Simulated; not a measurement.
# CH6AlClOSi: vertical energies of changing the electron count

What does it cost to change the electron count of CH6AlClOSi? Wanted for CH6AlClOSi: vertical energies of changing the electron count.

Computed with an electronic-structure code, driven from Python. Level of theory: PBE/def2-SVPD.

## Step 1: The structure

Bond lengths: Si1–O2 1.680 Å, O2–C3 1.379 Å, C3–Al4 2.029 Å, Al4–Cl5 2.152 Å, Si1–H6 1.481 Å, Si1–H7 1.487 Å, Si1–H8 1.488 Å, C3–H9 1.094 Å, C3–H10 1.121 Å, Al4–H11 1.659 Å. Angles (14 of 16 angles, heavy atoms first): Si1–O2–C3 108.9°, O2–C3–Al4 114.1°, C3–Al4–Cl5 121.9°, O2–Si1–H6 113.3°, O2–Si1–H7 112.6°, O2–Si1–H8 110.3°, O2–C3–H9 111.0°, O2–C3–H10 116.8°, Al4–C3–H9 101.4°, Al4–C3–H10 106.6°, C3–Al4–H11 117.3°, Cl5–Al4–H11 120.2°, H6–Si1–H7 108.1°, H6–Si1–H8 105.2°.

No structure file is read: the coordinates are typed or built in the script.

## Step 2: The script

ip_ch6alclosi.py

```python
# -*- coding: utf-8 -*-
"""Vertical ionisation energy and electron affinity of CH6AlClOSi."""

import dft

BASIS_SET = "def2-SVPD"
FUNCTIONAL = "pbe"


def energy_of(molecule, charge=0, unpaired=0):
    calc = molecule.calculation().basis(gaussian=BASIS_SET).functional(FUNCTIONAL)
    if charge:
        calc = calc.charge(charge)
    if unpaired:
        calc = calc.spin("collinear", total=unpaired)
    report = calc.run(threads=1, pin="off").report
    if report["published_state_doubts"]:
        print("  doubts:", report["published_state_doubts"])
    return report["free_energy_ev"]

geometry_ang = [
    ("Si", (-1.133, 0.8878, -0.9955)),
    ("O", (-0.7205, -0.7231, -0.7556)),
    ("C", (0.6005, -0.7934, -0.3656)),
    ("Al", (0.8735, -0.7801, 1.6449)),
    ("Cl", (1.9929, 0.7721, 2.6296)),
    ("H", (-0.4225, 1.5113, -2.1358)),
    ("H", (-0.8934, 1.7239, 0.2105)),
    ("H", (-2.5788, 1.0079, -1.3245)),
    ("H", (1.0378, -1.7592, -0.6369)),
    ("H", (1.2934, -0.0193, -0.7877)),
    ("H", (0.0154, -1.8848, 2.5372)),
]
system = dft.Crystal.molecule()
for symbol, xyz in geometry_ang:
    system = system.atom(symbol, xyz)

# delta-SCF style differences, no relaxation
parent = energy_of(system, 0, 0)
cation = energy_of(system, 1, 1)
print(f"E(N)   = {parent:.5f} eV")
print(f"E(N-1) = {cation:.5f} eV  (1 unpaired)")
print(f"vertical ionisation energy {cation - parent:.3f} eV")
anion = energy_of(system, -1, 1)
print(f"E(N+1) = {anion:.5f} eV  (1 unpaired)")
print(f"vertical electron affinity {parent - anion:.3f} eV" + ("" if anion < parent else " (unbound in this basis)"))
print(f"fundamental gap IP - EA = {cation + anion - 2 * parent:.3f} eV")
```

## Step 3: The calls as engine input

The package turns the script's settings into the engine's input (first run):

```yaml
crystal:
  periodic: [false, false, false]
  atoms:
    - { symbol: Si, position_ang: [-1.133, 0.8878, -0.9955] }
    - { symbol: O, position_ang: [-0.7205, -0.7231, -0.7556] }
    - { symbol: C, position_ang: [0.6005, -0.7934, -0.3656] }
    - { symbol: Al, position_ang: [0.8735, -0.7801, 1.6449] }
    - { symbol: Cl, position_ang: [1.9929, 0.7721, 2.6296] }
    - { symbol: H, position_ang: [-0.4225, 1.5113, -2.1358] }
    - { symbol: H, position_ang: [-0.8934, 1.7239, 0.2105] }
    - { symbol: H, position_ang: [-2.5788, 1.0079, -1.3245] }
    - { symbol: H, position_ang: [1.0378, -1.7592, -0.6369] }
    - { symbol: H, position_ang: [1.2934, -0.0193, -0.7877] }
    - { symbol: H, position_ang: [0.0154, -1.8848, 2.5372] }
basis:
  gaussian:
    orbitals: def2-SVPD
hamiltonian:
  xc: pbe
```

## Step 4: Running it

Command:

```console
$ python ip_ch6alclosi.py
```

Log:

```text
E(N)   = -30153.35557 eV
E(N-1) = -30144.53832 eV  (1 unpaired)
vertical ionisation energy 8.817 eV
E(N+1) = -30153.76081 eV  (1 unpaired)
vertical electron affinity 0.405 eV
fundamental gap IP - EA = 8.412 eV
```

Wall time 44 s (1 thread of Arm Neoverse V1, shared host); peak memory 0.4 GiB.

## Step 5: Inputs of later runs

The engine's inputs for the other runs:

Run 2, against run 1:

```diff
@@ -19,0 +20,4 @@
+magnetization:
+  spin_polarized: true
+  initial_magnetization: 1.0
+total_charge: 1.0
```

Run 3, against run 1:

```diff
@@ -19,0 +20,4 @@
+magnetization:
+  spin_polarized: true
+  initial_magnetization: 1.0
+total_charge: -1.0
```

## Step 6: The runs side by side

From the records of these 3 runs:

```csv
run,system,unpaired or total moment,energy (eV),<S²>,SCF cycles,CPU time (s)
1,CH6AlClOSi,not set,-30153.3556,0.00,19,6.4
2,"CH6AlClOSi, charge +1",1,-30144.5383,0.75,41,20
3,"CH6AlClOSi, charge -1",1,-30153.7608,0.75,30,17
```

Totals carry meaning only in balanced differences at one level of theory.

## Step 7: What came out

```
                  quantity     value
vertical ionisation energy  8.817 eV
vertical electron affinity  0.405 eV
             runs compared         3
```

What this shows: The ionisation energy is a difference of two total energies at the neutral geometry. The anion lies below the neutral molecule at this geometry. At this unrelaxed geometry removing an electron costs 8.82 eV and adding one releases 0.41 eV. The geometry is a force-field or estimated start, not a minimum of this method, and the basis set is short of its limit. All parts are taken at fixed geometry, without zero-point energy. At an unrelaxed start these energies can be a whole eV from those at the minimum, and a small affinity can change sign.
